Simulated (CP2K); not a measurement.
# Si2P2H7Cl (SMILES P[SiH2]P[SiH2]Cl), step by step

Wanted: a structure relaxation (GFN2-xTB), then a structure relaxation, then a band of images between two shapes (GFN2-xTB) of Si2P2H7Cl. 

The results are computed with CP2K 2026.2.

2 further runs of the same task are left out: 1 that didn't finish, 1 set aside as unsound or not needed.

## 1. The structure to begin with

The species is Si2P2H7Cl (12 atoms), meant as a singlet with charge 0. As SMILES, `P[SiH2]P[SiH2]Cl`. The coordinates come from a GFN2-xTB relaxation. This is one conformer, not always the lowest. The run starts from this shape.

Bond lengths: P1–Si2 2.240 Å, Si2–P3 2.246 Å, P3–Si4 2.235 Å, Si4–Cl5 2.014 Å, P1–H6 1.383 Å, P1–H7 1.383 Å, Si2–H8 1.474 Å, Si2–H9 1.466 Å, P3–H10 1.379 Å, Si4–H11 1.465 Å, Si4–H12 1.461 Å. Some angles: P1–Si2–P3 108.0°, Si2–P3–Si4 102.7°, P3–Si4–Cl5 107.7°, P1–Si2–H8 114.6°, P1–Si2–H9 107.6°, P3–Si2–H8 112.5°, P3–Si2–H9 106.1°, Si2–P1–H6 96.1°, Si2–P1–H7 94.5°, Si2–P3–H10 94.8°.

## 2. A structure relaxation at GFN2-xTB (run 1)

The input, mol.inp:

```
&GLOBAL
  PROJECT_NAME mol
  RUN_TYPE GEO_OPT
  PRINT_LEVEL LOW
&END GLOBAL

&FORCE_EVAL
  METHOD QUICKSTEP
  &DFT
    CHARGE 0
    MULTIPLICITY 1
    &QS
      METHOD XTB
      EPS_DEFAULT 1.0E-10
      &XTB
        GFN_TYPE TBLITE
        &TBLITE
          METHOD GFN2
        &END TBLITE
        CHECK_ATOMIC_CHARGES F
      &END XTB
    &END QS
    ! cluster boundary conditions
    &POISSON
      PERIODIC NONE
      POISSON_SOLVER ANALYTIC
    &END POISSON
    &SCF
      SCF_GUESS ATOMIC
      EPS_SCF 1.0E-06
      MAX_SCF 150
      ADDED_MOS 4
      &DIAGONALIZATION
        ALGORITHM STANDARD
      &END DIAGONALIZATION
      &MIXING
        METHOD DIRECT_P_MIXING
        ALPHA 0.4
      &END MIXING
      &SMEAR ON
        METHOD FERMI_DIRAC
        ELECTRONIC_TEMPERATURE [K] 300
      &END SMEAR
    &END SCF
    ! extra output
    &PRINT
      &MOMENTS
        PERIODIC F
        REFERENCE COM
        MAX_MOMENT 1
      &END MOMENTS
      &MULLIKEN OFF
      &END MULLIKEN
      &HIRSHFELD OFF
      &END HIRSHFELD
    &END PRINT
  &END DFT
  &SUBSYS
    &CELL
      ABC [angstrom] 15 14.8 14.3
      PERIODIC NONE
    &END CELL
    &COORD
      UNIT bohr
      P     -3.2001000    -0.7852568     3.5898749
      Si     0.0469597    -2.3816974     1.3926715
      P      2.9166978     0.6997089     0.8663260
      Si     1.4664464     2.7480397    -2.5296819
      Cl    -1.5852157     4.7534171    -1.4567521
      H     -4.0981168     0.7569676     1.6808547
      H     -4.8401555    -2.7231709     2.9716888
      H     -0.6655237    -3.5949016    -1.0114570
      H      1.2630551    -4.3048717     2.9745234
      H      4.5811497    -0.7816096    -0.4851683
      H      0.6802825     1.1207399    -4.6262385
      H      3.4345016     4.4926727    -3.3666227
    &END COORD
    &TOPOLOGY
      &CENTER_COORDINATES
      &END CENTER_COORDINATES
    &END TOPOLOGY
  &END SUBSYS
&END FORCE_EVAL

! ionic moves
&MOTION
  &GEO_OPT
    OPTIMIZER LBFGS
    MAX_ITER 100
    MAX_FORCE 4.5E-04
    RMS_FORCE 3.0E-04
  &END GEO_OPT
  ! extra output
  &PRINT
    &TRAJECTORY
      &EACH
        GEO_OPT 1
      &END EACH
    &END TRAJECTORY
    &FORCES ON
      &EACH
        GEO_OPT 1
      &END EACH
    &END FORCES
    &RESTART OFF
    &END RESTART
    &RESTART_HISTORY OFF
    &END RESTART_HISTORY
  &END PRINT
&END MOTION
```

The run is started by

```bash
$ OMP_NUM_THREADS=1 cp2k.psmp -i mol.inp > mol.out 2>&1
```

What it wrote:

```text
CP2K| version string:                                       CP2K version 2026.2
[...]
 GLOBAL| Method name                                                        CP2K
[...]
 GLOBAL| Run type                                                        GEO_OPT
[...]
                             - Atoms:                                         12
[...]
                             - Spherical basis functions:                     52
[...]
 Number of electrons:                                                         32
[...]
  *** SCF run converged in    22 steps ***
[...]
 ENERGY| Total FORCE_EVAL ( QS ) energy [hartree]            -16.661452895836174
[...]
 OPT| Step number                                                              1
[...]
 OPT| Total energy [hartree]                                      -16.6614538274
[...]
 ***                    GEOMETRY OPTIMIZATION COMPLETED                      ***
[...]
  *** SCF run converged in     1 steps ***
[...]
  Fermi energy:                                                -0.26194208389249
[...]
 TB_DIPOLE| Moment [Debye]          0.62711426      -2.12786629      -2.40470662
 TB_DIPOLE| Derivative [a.u.]       0.00000000       0.00000000       0.00000000
 ENERGY| Total FORCE_EVAL ( QS ) energy [hartree]            -16.661453827359136
[...]
```

Wall time 0.52 s (1 thread of Arm Neoverse V1, shared host).

After the run. Bond lengths: P1–Si2 2.239 Å, Si2–P3 2.246 Å, P3–Si4 2.234 Å, Si4–Cl5 2.015 Å, P1–H6 1.383 Å, P1–H7 1.383 Å, Si2–H8 1.474 Å, Si2–H9 1.467 Å, P3–H10 1.379 Å, Si4–H11 1.465 Å, Si4–H12 1.460 Å. Some angles: P1–Si2–P3 108.0°, Si2–P3–Si4 102.7°, P3–Si4–Cl5 107.7°, P1–Si2–H8 114.6°, P1–Si2–H9 107.6°, P3–Si2–H8 112.4°, P3–Si2–H9 106.1°, Si2–P1–H6 96.1°, Si2–P1–H7 94.5°, Si2–P3–H10 94.8°.

## 3. A geometry optimisation at GFN2-xTB (run 2)

The input, molecule.inp:

```
&GLOBAL
  PROJECT molecule
  RUN_TYPE GEO_OPT
  PRINT_LEVEL LOW
&END GLOBAL

&FORCE_EVAL
  METHOD Quickstep
  &DFT
    &QS
      METHOD XTB
      EPS_DEFAULT 1.0E-10
      &XTB
        GFN_TYPE TBLITE
        &TBLITE
          METHOD GFN2
        &END TBLITE
        CHECK_ATOMIC_CHARGES F
      &END XTB
    &END QS
    &POISSON
      PERIODIC NONE
      POISSON_SOLVER ANALYTIC
    &END POISSON
    &SCF
      SCF_GUESS ATOMIC
      EPS_SCF 1.0E-06
      MAX_SCF 150
      ADDED_MOS 4
      &DIAGONALIZATION
        ALGORITHM STANDARD
      &END DIAGONALIZATION
      &MIXING
        METHOD DIRECT_P_MIXING
        ALPHA 0.4
      &END MIXING
      &SMEAR ON
        METHOD FERMI_DIRAC
        ELECTRONIC_TEMPERATURE [K] 300
      &END SMEAR
    &END SCF
    &PRINT
      &MOMENTS
        PERIODIC F
        REFERENCE COM
        MAX_MOMENT 1
      &END MOMENTS
      &MULLIKEN OFF
      &END MULLIKEN
      &HIRSHFELD OFF
      &END HIRSHFELD
    &END PRINT
  &END DFT
  &SUBSYS
    &CELL
      ABC 14.7 14.8 15.6
      PERIODIC NONE
    &END CELL
    &COORD
      UNIT bohr
      P     -3.2001000    -0.7852568     3.5898749
      Si     0.0469597    -2.3816974     1.3926715
      P      2.9166978     0.6997089     0.8663260
      Si     1.4664464     2.7480397    -2.5296819
      Cl    -1.5852157     4.7534171    -1.4567521
      H     -4.3894880    -3.0700169     4.0308652
      H     -1.9482358    -0.8474628     5.8825625
      H     -0.6655237    -3.5949016    -1.0114570
      H      1.2630551    -4.3048717     2.9745234
      H      4.5811497    -0.7816096    -0.4851683
      H      0.6802825     1.1207399    -4.6262385
      H      3.4345016     4.4926727    -3.3666227
    &END COORD
    &TOPOLOGY
      &CENTER_COORDINATES
      &END CENTER_COORDINATES
    &END TOPOLOGY
  &END SUBSYS
&END FORCE_EVAL

&MOTION
  &GEO_OPT
    OPTIMIZER LBFGS
    MAX_ITER 100
    MAX_FORCE 4.5E-04
    RMS_FORCE 3.0E-04
  &END GEO_OPT
  &PRINT
    &TRAJECTORY
      &EACH
        GEO_OPT 1
      &END EACH
    &END TRAJECTORY
    &FORCES ON
      &EACH
        GEO_OPT 1
      &END EACH
    &END FORCES
    &RESTART OFF
    &END RESTART
    &RESTART_HISTORY OFF
    &END RESTART_HISTORY
  &END PRINT
&END MOTION
```

The run is started by

```bash
$ OMP_NUM_THREADS=1 cp2k.psmp -i molecule.inp > molecule.out 2>&1
```

What it wrote:

```text
CP2K| version string:                                       CP2K version 2026.2
[...]
 GLOBAL| Method name                                                        CP2K
[...]
 GLOBAL| Run type                                                        GEO_OPT
[...]
                             - Atoms:                                         12
[...]
                             - Spherical basis functions:                     52
[...]
 Number of electrons:                                                         32
[...]
  *** SCF run converged in    22 steps ***
[...]
 ENERGY| Total FORCE_EVAL ( QS ) energy [hartree]            -16.659832422951823
[...]
 OPT| Step number                                                              1
[...]
 OPT| Total energy [hartree]                                      -16.6600797532
[...]
 OPT| Step number                                                             61
[...]
 OPT| Total energy [hartree]                                      -16.6619969633
[...]
 OPT| Step number                                                             62
[...]
 OPT| Total energy [hartree]                                      -16.6619993346
[...]
 ***                    GEOMETRY OPTIMIZATION COMPLETED                      ***
[...]
  *** SCF run converged in     1 steps ***
[...]
  Fermi energy:                                                -0.26086165561436
[...]
 TB_DIPOLE| Moment [Debye]          1.15495832      -1.59453586      -1.77433539
 TB_DIPOLE| Derivative [a.u.]       0.00000000       0.00000000       0.00000000
 ENERGY| Total FORCE_EVAL ( QS ) energy [hartree]            -16.661999334625911
[...]
```

It took 3.9 s on 1 thread of Arm Neoverse V1, shared host.

The path in brief:

| step | energy from the first frame kept (eV) | largest force (eV/Å) |
| --- | --- | --- |
| 1 | 0.0000 | 0.2396 |
| 4 | -0.0181 | 0.1938 |
| 7 | -0.0247 | 0.0647 |
| 10 | -0.0265 | 0.0489 |
| 13 | -0.0271 | 0.0343 |
| 16 | -0.0285 | 0.0355 |
| 19 | -0.0301 | 0.0294 |
| 22 | -0.0315 | 0.0362 |
| 25 | -0.0326 | 0.0590 |
| 28 | -0.0350 | 0.1532 |
| 31 | -0.0374 | 0.0627 |
| 34 | -0.0413 | 0.1276 |
| 37 | -0.0447 | 0.0604 |
| 40 | -0.0467 | 0.0944 |
| 43 | -0.0484 | 0.0554 |
| 46 | -0.0495 | 0.0470 |
| 49 | -0.0502 | 0.0239 |
| 52 | -0.0509 | 0.0173 |
| 55 | -0.0513 | 0.0437 |
| 58 | -0.0516 | 0.0211 |
| 61 | -0.0522 | 0.0171 |
| 63 | -0.0522 | 0.0117 |

After the run. Bond lengths: P1–Si2 2.243 Å, Si2–P3 2.249 Å, P3–Si4 2.237 Å, Si4–Cl5 2.016 Å, P1–H6 1.383 Å, P1–H7 1.384 Å, Si2–H8 1.470 Å, Si2–H9 1.469 Å, P3–H10 1.379 Å, Si4–H11 1.464 Å, Si4–H12 1.461 Å. Some angles: P1–Si2–P3 110.3°, Si2–P3–Si4 101.7°, P3–Si4–Cl5 106.2°, P1–Si2–H8 106.0°, P1–Si2–H9 114.9°, P3–Si2–H8 113.2°, P3–Si2–H9 104.6°, Si2–P1–H6 93.8°, Si2–P1–H7 95.5°, Si2–P3–H10 95.4°.

## 4. A band of images between two shapes at GFN2-xTB (band type D-NEB, end cart set, images 7, spring 0.02 Eh/bohr^2) (run 3)

The input, start.xyz:

```xyz
12

P      5.875566     6.950224     9.331360
Si     7.592505     6.105836     8.168916
P      9.111779     7.736436     7.890011
Si     8.344984     8.820010     6.093220
Cl     6.729376     9.881430     6.660829
H      5.399735     7.766352     8.320922
H      5.007277     5.924978     9.004218
H      7.216257     5.463590     6.896308
H      8.236830     5.087826     9.005737
H      9.992723     6.952334     7.174789
H      7.928398     7.958883     4.983376
H      9.385890     9.743442     5.650142
```

The input, end.xyz:

```xyz
12

P      5.514075     6.919194     8.916126
Si     7.413202     5.953988     8.213210
P      8.996280     7.511172     7.859748
Si     8.015422     8.814464     6.329209
Cl     6.399794     9.619882     7.226951
H      5.203995     5.890124     9.786218
H      6.109543     7.668256     9.916624
H      7.060088     5.202678     6.999618
H      8.020947     5.018570     9.168490
H      9.720123     6.757952     6.960090
H      7.561102     8.121190     5.122683
H      8.952000     9.881302     5.985375
```

The input, job.inp:

```
&GLOBAL
    PROJECT_NAME job
    RUN_TYPE BAND
    PRINT_LEVEL LOW
&END
&MOTION
    &BAND
        BAND_TYPE D-NEB
        NUMBER_OF_REPLICA 7
        K_SPRING 0.02
        ROTATE_FRAMES T
        ALIGN_FRAMES T
        &CONVERGENCE_CONTROL
            MAX_FORCE 0.001
            RMS_FORCE 0.0007
            MAX_DR 0.005
            RMS_DR 0.003
        &END
        &OPTIMIZE_BAND
            OPT_TYPE DIIS
            &DIIS
                MAX_STEPS 60
                N_DIIS 3
                NO_LS T
                STEPSIZE 1.0
                MAX_STEPSIZE 2.0
            &END
        &END
        &REPLICA
            COORD_FILE_NAME start.xyz
        &END
        &REPLICA
            COORD_FILE_NAME end.xyz
        &END
        &PROGRAM_RUN_INFO
            INITIAL_CONFIGURATION_INFO T
        &END
        &CONVERGENCE_INFO ON
        &END
    &END
    &PRINT
        &RESTART OFF
        &END
        &RESTART_HISTORY OFF
        &END
    &END
&END
&FORCE_EVAL
    METHOD QS
    &DFT
        &QS
            METHOD XTB
            EPS_DEFAULT 1.0E-10
            &XTB
                GFN_TYPE TBLITE
                &TBLITE
                    METHOD GFN2
                &END
                CHECK_ATOMIC_CHARGES F
            &END
        &END
        &POISSON
            PERIODIC NONE
            POISSON_SOLVER ANALYTIC
        &END
        &SCF
            SCF_GUESS ATOMIC
            EPS_SCF 1.0E-06
            MAX_SCF 150
            ADDED_MOS 4
            &DIAGONALIZATION
                ALGORITHM STANDARD
            &END
            &MIXING
                METHOD DIRECT_P_MIXING
                ALPHA 0.4
            &END
            &SMEAR ON
                METHOD FERMI_DIRAC
                ELECTRONIC_TEMPERATURE [K] 300
            &END
        &END
        &PRINT
            &MULLIKEN OFF
            &END
            &HIRSHFELD OFF
            &END
        &END
    &END
    &SUBSYS
        &CELL
            ABC 15 14.9 14.9
            PERIODIC NONE
        &END
        &TOPOLOGY
            COORD_FILE_NAME start.xyz
            COORD_FILE_FORMAT XYZ
        &END
    &END
&END
```

The run is started by

```bash
$ OMP_NUM_THREADS=1 cp2k.psmp -i job.inp -o job.out
```

What it wrote:

```text
CP2K| version string:                                       CP2K version 2026.2
 CP2K| Input file name                                                   job.inp

[... 273 lines left out ...]
 BAND TOTAL ENERGY [au]        =                             -116.42612530376967
[... 197 lines left out ...]
 BAND TOTAL ENERGY [au]        =                             -116.61995130959129
[... 197 lines left out ...]
 BAND TOTAL ENERGY [au]        =                             -116.62504710342266
[... 197 lines left out ...]
 BAND TOTAL ENERGY [au]        =                             -116.62556440794754
[... 197 lines left out ...]
 BAND TOTAL ENERGY [au]        =                             -116.62573669497573
[... 197 lines left out ...]
 BAND TOTAL ENERGY [au]        =                             -116.62580547166117
[... 8 lines left out ...]
 dump_neb_final: Band task not yet converged, writing XYZ trajectory anyway:
  job-FINAL-1.xyz

 dump_neb_final: Done!

 MEMORY| Estimated peak process memory [MiB]                                 148

 -------------------------------------------------------------------------------
 -                                                                             -
 -                                T I M I N G                                  -
 -                                                                             -
 -------------------------------------------------------------------------------
 SUBROUTINE                       CALLS  ASD         SELF TIME        TOTAL TIME
                                MAXIMUM       AVERAGE  MAXIMUM  AVERAGE  MAXIMUM
 CP2K                                 1  1.0    0.002    0.002   28.510   28.510
 neb                                  1  2.0   28.486   28.486   28.502   28.502
 -------------------------------------------------------------------------------

 -------------------------------------------------------------------------------
```

It took 29 s on 1 thread of Arm Neoverse V1, shared host.

The run stopped without converging.

## 5. Results

```
                                                  quantity                      value
                  run 1, GFN2-xTB: total energy at the end               -16.66145 Eh
run 1, GFN2-xTB: dipole moment (from atomic charges alone)                     3.27 D
                  run 2, GFN2-xTB: total energy at the end               -16.66200 Eh
run 2, GFN2-xTB: dipole moment (from atomic charges alone)                     2.65 D
                                           run 3, GFN2-xTB  no result (not converged)
```

The dipole (run 1, GFN2-xTB) comes from point charges on the atoms alone, without atomic dipoles, so it is partial. The optimisation (run 1, GFN2-xTB) took 1 steps and changed the energy by -0.000 eV. The dipole (run 2, GFN2-xTB) comes from point charges on the atoms alone, without atomic dipoles, so it is partial. The optimisation (run 2, GFN2-xTB) took 62 steps and changed the energy by -0.059 eV. 1 of the 3 runs did not end normally.
